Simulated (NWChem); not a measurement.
System: C$_{3}$H$_{4}$F$_{2}$; SMILES FC(F)=CC

Program: NWChem. All runs use the structure optimised with B3LYP/6-31G* (spherical d). Total energies of different functionals are on different scales.

```
level               energy (Ha)  highest occupied level (eV)  orbital gap (eV)  dipole (D)
------------------  -----------  ---------------------------  ----------------  ----------
PBE/def2-SVP          -315.8040                        -5.81              5.75        1.32
B3LYP/def2-SVP        -316.1455                        -6.93              7.62        1.53
PBE0/def2-SVP         -315.8161                        -7.20              8.12        1.57
PW6B95/def2-SVP       -316.4992                        -7.32              8.28        1.61
CAM-B3LYP/def2-SVP    -316.0303                        -8.53             10.68        1.58
BLYP/def2-SVP         -316.0684                        -5.65              5.72        1.31
```
